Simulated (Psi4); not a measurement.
# WOF4 (SMILES O=[W](F)(F)(F)F) at M06-2X/def2-SVP (core potential)

What is the vertical singlet–triplet gap of WOF4 at M06-2X/def2-SVP (core potential)? 

The results are computed with Psi4 1.11.

1 further run of the same task is left out (it didn't finish).

**1. The system as given**

The species is WOF4 (6 atoms), meant as a singlet with charge 0. SMILES: `O=[W](F)(F)(F)F`. Geometry: relaxed at PBE0-D4/def2-TZVP.

Bond lengths: O1–W2 1.671 Å, W2–F3 1.848 Å, W2–F4 1.848 Å, W2–F5 1.848 Å, W2–F6 1.848 Å. Angles: O1–W2–F3 105.1°, O1–W2–F4 105.1°, O1–W2–F5 105.1°, O1–W2–F6 105.1°, F3–W2–F4 86.1°, F3–W2–F5 149.8°, F3–W2–F6 86.1°, F4–W2–F5 86.1°, F4–W2–F6 149.8°, F5–W2–F6 86.1°.

**2. Energy and gradient at M06-2X/def2-SVP (core potential)**

run.py reads:

```python
import psi4

psi4.set_memory(1600000000)
psi4.set_num_threads(1)
psi4.core.set_output_file('output.dat', False)

mol = psi4.geometry("""
0 1
O     -3.07787253    -0.46663007    -0.89040116
W     -0.07704413    -0.01167851    -0.02227987
F     -0.23383471     2.20591510     2.67005073
F      1.01041766     2.72199930    -1.90255737
F      1.81158595    -1.96673246    -2.21360629
F      0.56672886    -2.48289226     2.35883174
units au
symmetry c1
no_reorient
no_com
""")

psi4.set_options({
    'basis': 'def2-SVP',
    'puream': True,
    'e_convergence': 1e-09,
    'd_convergence': 1e-08,
    'scf_type': 'pk',
    'dft_radial_points': 99,
    'dft_spherical_points': 590,
})

E = psi4.gradient("m06-2x", molecule=mol)
print('gradient / Eh bohr^-1')
print(E.np.round(6))
```

Started as:

```sh
$ python run.py
```

output.dat:

```text
gradient() will perform analytic gradient computation.

   => Loading Basis Set <=

    Name: DEF2-SVP
    Role: ORBITAL
    Keyword: BASIS

    !!!  WARNING: ECP capability is in beta. Please check occupations closely.  !!!

         ---------------------------------------------------------
                                   SCF
                              RKS Reference
                        1 Threads,   1525 MiB Core
         ---------------------------------------------------------

  ==> Geometry <==

    Molecular point group: c1
    Full point group: C1

    Geometry (in Bohr), charge = 0, multiplicity = 1:

       Center              X                  Y                   Z               Mass
    ------------   -----------------  -----------------  -----------------  -----------------
         O           -3.077872530000    -0.466630070000    -0.890401160000    15.994914619570
         W           -0.077044130000    -0.011678510000    -0.022279870000   183.950930920000
         F           -0.233834710000     2.205915100000     2.670050730000    18.998403162730
         F            1.010417660000     2.721999300000    -1.902557370000    18.998403162730
         F            1.811585950000    -1.966732460000    -2.213606290000    18.998403162730
         F            0.566728860000    -2.482892260000     2.358831740000    18.998403162730

  Running in c1 symmetry.

  Rotational constants: A =      0.09220  B =      0.09220  C =      0.06972 [cm^-1]
  Rotational constants: A =   2764.17905  B =   2764.07572  C =   2090.26821 [MHz]
  Nuclear repulsion =  326.344038974300247

  Charge       = 0
  Multiplicity = 1
  Electrons    = 58
  Nalpha       = 29
  Nbeta        = 29

  ==> Algorithm <==

  SCF Algorithm Type is PK.
  DIIS enabled.
  MOM disabled.
  Fractional occupation disabled.
  Guess Type is SAD.
  Energy threshold   = 1.00e-09
  Density threshold  = 1.00e-08
  Integral threshold = 1.00e-12

  ==> Primary Basis <==

  Basis Set: DEF2-SVP
    Blend: DEF2-SVP
    Number of shells: 42
    Number of basis functions: 102
    Number of Cartesian functions: 112
    Spherical Harmonics?: true
    Max angular momentum: 3

  Core potential: DEF2-SVP
    Number of shells: 4
    Number of ECP primitives: 10
    Number of ECP core electrons: 60
    Max angular momentum: 3

  ==> DFT Potential <==

   => LibXC <=

    Version 7.1.2

   => Composite Functional: M06-2X <=

    Deriv               =              1
    GGA                 =           TRUE
    Meta                =           TRUE

    Exchange Hybrid     =           TRUE
    MP2 Hybrid          =          FALSE

   => Exchange Functionals <=

    1.0000   XC_HYB_MGGA_X_M06_2X

   => Exact (HF) Exchange <=

    0.5400               HF

   => Correlation Functionals <=

    1.0000   XC_MGGA_C_M06_2X

   => LibXC Density Thresholds  <==

    XC_MGGA_C_M06_2X:  1.00E-12
    XC_HYB_MGGA_X_M06_2X:  1.00E-15

   => Molecular Quadrature <=

    Radial Scheme          =       TREUTLER
    Pruning Scheme         =           NONE
    Nuclear Scheme         =       TREUTLER

    Blocking Scheme        =         OCTREE
    BS radius alpha        =              1
    Pruning alpha          =              1
    Radial Points          =             99
    Spherical Points       =            590
    Total Points           =         337905
    Total Blocks           =           2494
    Max Points             =            256
    Max Functions          =             98
    Weights Tolerance      =       1.00E-15

  ==> Integral Setup <==

  Using in-core PK algorithm.
   Calculation information:
      Number of atoms:                   6
      Number of AO shells:              42
      Number of primitives:             79
      Number of atomic orbitals:       112
      Number of basis functions:       102

      Integral cutoff                 1.00e-12
      Number of threads:                 1

  Performing in-core PK
  Using 27599262 doubles for integral storage.
  We computed 333935 shell quartets total.
  Whereas there are 408156 unique shell quartets.

  ==> DiskJK: Disk-Based J/K Matrices <==

    J tasked:                  Yes
    K tasked:                  Yes
    wK tasked:                  No
    Memory [MiB]:              825
    Schwarz Cutoff:          1E-12

  Cached 16.7% of DFT collocation blocks in 0.301 [GiB].

  Minimum eigenvalue in the overlap matrix is 8.8110130733E-03.
  Reciprocal condition number of the overlap matrix is 2.1814651395E-03.
    Using symmetric orthogonalization.

  ==> Pre-Iterations <==

  SCF Guess: Superposition of Atomic Densities via on-the-fly atomic UHF (no occupation information).

   -------------------------
    Irrep   Nso     Nmo
   -------------------------
     A        102     102
   -------------------------
    Total     102     102
   -------------------------

  ==> Iterations <==

                        Total Energy        Delta E     RMS |[F,P]|

   @RKS iter SAD:  -539.93850712319079   -5.39939e+02   0.00000e+00
   @RKS iter   1:  -540.60534986141795   -6.66843e-01   1.22034e-02 ADIIS/DIIS
   @RKS iter   2:  -536.67108190185320    3.93427e+00   3.26068e-02 ADIIS/DIIS
   @RKS iter   3:  -541.16079572472040   -4.48971e+00   5.23410e-03 ADIIS/DIIS
   @RKS iter   4:  -541.23552389262090   -7.47282e-02   2.51050e-03 ADIIS/DIIS
   @RKS iter   5:  -541.25961346776251   -2.40896e-02   2.19796e-04 ADIIS/DIIS
   @RKS iter   6:  -541.25987645877717   -2.62991e-04   1.03503e-04 ADIIS/DIIS
   @RKS iter   7:  -541.25993380889213   -5.73501e-05   2.23489e-05 DIIS
   @RKS iter   8:  -541.25993682314038   -3.01425e-06   1.60967e-05 DIIS
   @RKS iter   9:  -541.25993825503258   -1.43189e-06   2.77705e-06 DIIS
   @RKS iter  10:  -541.25993834162227   -8.65897e-08   7.42592e-07 DIIS
   @RKS iter  11:  -541.25993834929386   -7.67159e-09   2.83804e-07 DIIS
   @RKS iter  12:  -541.25993835044324   -1.14937e-09   1.62904e-07 DIIS
   @RKS iter  13:  -541.25993835059865   -1.55410e-10   5.36892e-08 DIIS
   @RKS iter  14:  -541.25993835061900   -2.03499e-11   6.31760e-09 DIIS
  Energy and wave function converged.

  ==> Post-Iterations <==

   Electrons on quadrature grid:
      Ntotal   =   57.9999977748 ; deviation = -2.225e-06

    Orbital Energies [Eh]
    ---------------------

    Doubly Occupied:

       1A    -25.290385     2A    -25.290326     3A    -25.290259
       4A    -25.290253     5A    -19.740126     6A     -3.330775
       7A     -1.954238     8A     -1.943803     9A     -1.943802
      10A     -1.342676    11A     -1.338090    12A     -1.304358
      13A     -1.304350    14A     -1.103508    15A     -0.665001
      16A     -0.642920    17A     -0.640211    18A     -0.628676
      19A     -0.628671    20A     -0.593606    21A     -0.560978
      22A     -0.560975    23A     -0.552196    24A     -0.552194
      25A     -0.549181    26A     -0.526131    27A     -0.522861
      28A     -0.495030    29A     -0.495027

    Virtual:

      30A     -0.115167    31A     -0.059910    32A     -0.059898
      33A     -0.012917    34A      0.024205    35A      0.062832
      36A      0.067086    37A      0.067089    38A      0.070581
      39A      0.222074    40A      0.289485    41A      0.289487
      42A      0.290648    43A      0.316229    44A      0.317336
      45A      0.722404    46A      0.722426    47A      0.812145
      48A      0.887129    49A      0.944286    50A      0.944296
      51A      0.970410    52A      0.978662    53A      1.083923
      54A      1.083933    55A      1.144959    56A      1.188390
      57A      1.188440    58A      1.273721    59A      1.307609
      60A      1.311337    61A      1.311350    62A      1.386107
      63A      1.387067    64A      1.429460    65A      1.429477
      66A      1.439143    67A      1.486404    68A      1.487316
      69A      1.504380    70A      1.504388    71A      1.506805
      72A      1.723827    73A      1.894210    74A      1.894227
      75A      2.030214    76A      2.628779    77A      2.644615
      78A      2.858316    79A      2.858332    80A      3.066543
      81A      3.098216    82A      3.098619    83A      3.098620
      84A      3.115486    85A      3.116059    86A      3.116066
      87A      3.117663    88A      3.125778    89A      3.145562
      90A      3.171213    91A      3.200847    92A      3.200895
      93A      3.235040    94A      3.293260    95A      3.299283
      96A      3.299309    97A      3.386318    98A      3.579827
      99A      3.847114   100A      3.847297   101A     67.735707
     102A    575.646468

    Final Occupation by Irrep:
              A
    DOCC [    29 ]
    NA   [    29 ]
    NB   [    29 ]

  @RKS Final Energy:  -541.25993835061900

   => Energetics <=

    Nuclear Repulsion Energy =            326.3440389743002470
    One-Electron Energy =               -1422.0098128603963232
    Two-Electron Energy =                 582.2822841104363079
    DFT Exchange-Correlation Energy =     -27.8764485749592161
    Empirical Dispersion Energy =           0.0000000000000000
    VV10 Nonlocal Energy =                  0.0000000000000000
    Total Energy =                       -541.2599383506189952

Computation Completed

Properties will be evaluated at   0.000000,   0.000000,   0.000000 [a0]

Properties computed using the SCF density matrix

 Multipole Moments:

 ------------------------------------------------------------------------------------
     Multipole            Electronic (a.u.)      Nuclear  (a.u.)        Total (a.u.)
 ------------------------------------------------------------------------------------

 L = 1.  Multiply by 2.5417464519 to convert [e a0] to [Debye]
 Dipole X            :         -2.5930203            2.6924818            0.0994615
 Dipole Y            :         -0.3929639            0.4080674            0.0151035
 Dipole Z            :         -0.7505543            0.7793418            0.0287875
 Magnitude           :                                                    0.1046395

 ------------------------------------------------------------------------------------

	total time  =         24 seconds =       0.40 minutes

         ------------------------------------------------------------
                                   SCF GRAD
         ------------------------------------------------------------

  ==> Geometry <==

    Molecular point group: c1
    Full point group: C1

    Geometry (in Bohr), charge = 0, multiplicity = 1:

       Center              X                  Y                   Z               Mass
    ------------   -----------------  -----------------  -----------------  -----------------
         O           -3.077872530000    -0.466630070000    -0.890401160000    15.994914619570
         W           -0.077044130000    -0.011678510000    -0.022279870000   183.950930920000
         F           -0.233834710000     2.205915100000     2.670050730000    18.998403162730
         F            1.010417660000     2.721999300000    -1.902557370000    18.998403162730
         F            1.811585950000    -1.966732460000    -2.213606290000    18.998403162730
         F            0.566728860000    -2.482892260000     2.358831740000    18.998403162730

  Nuclear repulsion =  326.344038974300247

  ==> Basis Set <==

  Basis Set: DEF2-SVP
    Blend: DEF2-SVP
    Number of shells: 42
    Number of basis functions: 102
    Number of Cartesian functions: 112
    Spherical Harmonics?: true
    Max angular momentum: 3

  Core potential: DEF2-SVP
    Number of shells: 4
    Number of ECP primitives: 10
    Number of ECP core electrons: 60
    Max angular momentum: 3

  ==> DirectJKGrad: Integral-Direct SCF Gradients <==

    Gradient:                    1
    J tasked:                  Yes
    K tasked:                  Yes
    wK tasked:                  No
    Integrals threads:           1
    Schwarz Cutoff:          1E-12

  ==> DFT Potential <==

   => LibXC <=

    Version 7.1.2

   => Composite Functional: M06-2X <=

    Deriv               =              1
    GGA                 =           TRUE
    Meta                =           TRUE

    Exchange Hybrid     =           TRUE
    MP2 Hybrid          =          FALSE

   => Exchange Functionals <=

    1.0000   XC_HYB_MGGA_X_M06_2X

   => Exact (HF) Exchange <=

    0.5400               HF

   => Correlation Functionals <=

    1.0000   XC_MGGA_C_M06_2X

   => LibXC Density Thresholds  <==

    XC_MGGA_C_M06_2X:  1.00E-12
    XC_HYB_MGGA_X_M06_2X:  1.00E-15

   => Molecular Quadrature <=

    Radial Scheme          =       TREUTLER
    Pruning Scheme         =           NONE
    Nuclear Scheme         =       TREUTLER

    Blocking Scheme        =         OCTREE
    BS radius alpha        =              1
    Pruning alpha          =              1
    Radial Points          =             99
    Spherical Points       =            590
    Total Points           =         337905
    Total Blocks           =           2494
    Max Points             =            256
    Max Functions          =             98
    Weights Tolerance      =       1.00E-15

  -Total Gradient:
     Atom            X                  Y                   Z
    ------   -----------------  -----------------  -----------------
       1       -0.012885144577    -0.001953669682    -0.003727672861
       2        0.013885524172     0.002109996561     0.004020797497
       3       -0.000268258809    -0.002125700269    -0.002420938900
       4       -0.001403319756    -0.002405955963     0.001640728269
       5       -0.002061742623     0.001768482732     0.001742636263
       6       -0.000934011685     0.002051034152    -0.002316251574

	total time  =          6 seconds =       0.10 minutes
```

On the terminal:

```text
gradient / Eh bohr^-1
[[-0.012885 -0.001954 -0.003728]
 [ 0.013886  0.00211   0.004021]
 [-0.000268 -0.002126 -0.002421]
 [-0.001403 -0.002406  0.001641]
 [-0.002062  0.001768  0.001743]
 [-0.000934  0.002051 -0.002316]]
```

Wall time 31 s (1 thread of Intel Xeon 6975P-C (Granite Rapids), shared host); peak memory 0.74 GiB.

(Continued in part 2 of 2.)
